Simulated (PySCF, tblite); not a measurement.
# C8H7PSe: geometry, infrared bands and NMR shifts

What infrared bands and NMR shifts should C8H7PSe (`C#C[P@@H](=[Se])c1ccccc1`) show?

Computed with tblite 0.8.0 and PySCF 2.14.0, with density-fitted response routines of our own, on a single molecule in the gas phase. Atoms count from 0, in the outputs and in this text.

### Step 1. The molecule as given

17 atoms, charge 0, multiplicity 1; geometry from: force field or distance geometry start.

Bonds of the start (Å): C0–C1 1.22, C1–P2 1.77, P2–Se3 1.94, P2–C4 1.78, C4–C5 1.40, C5–C6 1.39, C6–C7 1.38, C7–C8 1.38, C8–C9 1.38, C9–C4 1.40, C0–H10 1.05, P2–H11 1.39, C5–H12 1.07, C6–H13 1.08, C7–H14 1.10, C8–H15 1.09, C9–H16 1.09.

### Step 2. Geometry optimisation with GFN2-xTB

What the job is given:

```
{"job": {"kind": "relax", "xc": "GFN2-xTB", "basis": "xTB"}, "charge": 0, "multiplicity": 1}
C      3.311400    -0.504400     1.626900
C      2.695800    -0.359700     0.581400
P      1.799200    -0.182300    -0.929300
Se     2.122400    -1.556500    -2.252900
C      0.099500     0.058100    -0.441800
C     -0.691900    -1.076900    -0.263300
C     -2.025600    -0.958800     0.116800
C     -2.536000     0.309200     0.307700
C     -1.792600     1.454300     0.128700
C     -0.467800     1.321300    -0.248300
H      3.824100    -0.634100     2.538600
H      2.250100     0.974500    -1.543300
H     -0.222500    -2.029800    -0.411300
H     -2.653500    -1.822100     0.270500
H     -3.590200     0.367200     0.601800
H     -2.250800     2.424100     0.295400
H      0.121500     2.227800    -0.387500
```

Started as:

```console
> OMP_NUM_THREADS=1 python probes_run.py task.json out
```

This one command runs all jobs of the session in turn.

**Question.** This job is followed by: GFN2-xTB harmonic vibrations, gas phase; GIAO PBE0/pcSseg-1 NMR shielding, non-relativistic, gas phase. What will the session give for the following? strongest single infrared mode (GFN2-xTB); zero-point energy (GFN2-xTB); 13C shifts against TMS (PBE0/pcSseg-1, means over atoms taken as alike); 1H shifts against TMS (PBE0/pcSseg-1, means over atoms taken as alike); 31P shifts against H3PO4 (PBE0/pcSseg-1); 77Se shifts against Me2Se (PBE0/pcSseg-1); surface potential, least and greatest.

As calculated:

| quantity | value |
| --- | --- |
| strongest single infrared mode (GFN2-xTB) | 821 cm⁻¹, 292 km/mol |
| zero-point energy (GFN2-xTB) | 73.3 kcal/mol |
| 13C shifts against TMS (PBE0/pcSseg-1, means over atoms taken as alike) | 139.7, 138.2, 136.7, 134.3, 105.5, 84.5 ppm |
| 1H shifts against TMS (PBE0/pcSseg-1, means over atoms taken as alike) | 8.21, 8.07, 7.82, 7.81, 2.88 ppm |
| 31P shifts against H3PO4 (PBE0/pcSseg-1) | -19.8 ppm |
| 77Se shifts against Me2Se (PBE0/pcSseg-1) | -390 ppm |
| surface potential, least and greatest | -1.28 V and 1.68 V |

In words: The optimisation took 36 steps and gained 0.552 eV; among the close pairs (by a distance rule), P2–Se3 changed most, from 1.935 to 2.076 Å. The lowest mode is slightly imaginary (17i cm⁻¹), a soft motion within the noise of the Hessian, so the minimum is not strictly shown. The strongest single mode, at 821 cm⁻¹, moves mainly H11. Unscaled tight-binding wavenumbers are off by several per cent, some by more. Its intensities can rank the bands wrongly. At PBE0/pcSseg-1: The widest tensor belongs to Se3: span 410 ppm, with a paramagnetic part of -850 ppm. NICS(1)zz of -28 ppm above the planar ring from C4 marks a diatropic (aromatic) ring current. By nearest atom (PBE0/pcSseg-1), the HOMO sits on Se3 81 %; P2 7 % and the LUMO on C4, C7 about 17 % each; C5, C9 about 8 % each. Spin-orbit coupling is left out, which matters for shieldings and couplings at and beside the heavy atoms.

Run time: one of the runs behind this, the PBE0/pcSseg-1 NMR shielding run (17 atoms in its input), took 3.1 min on one thread (processor not recorded).
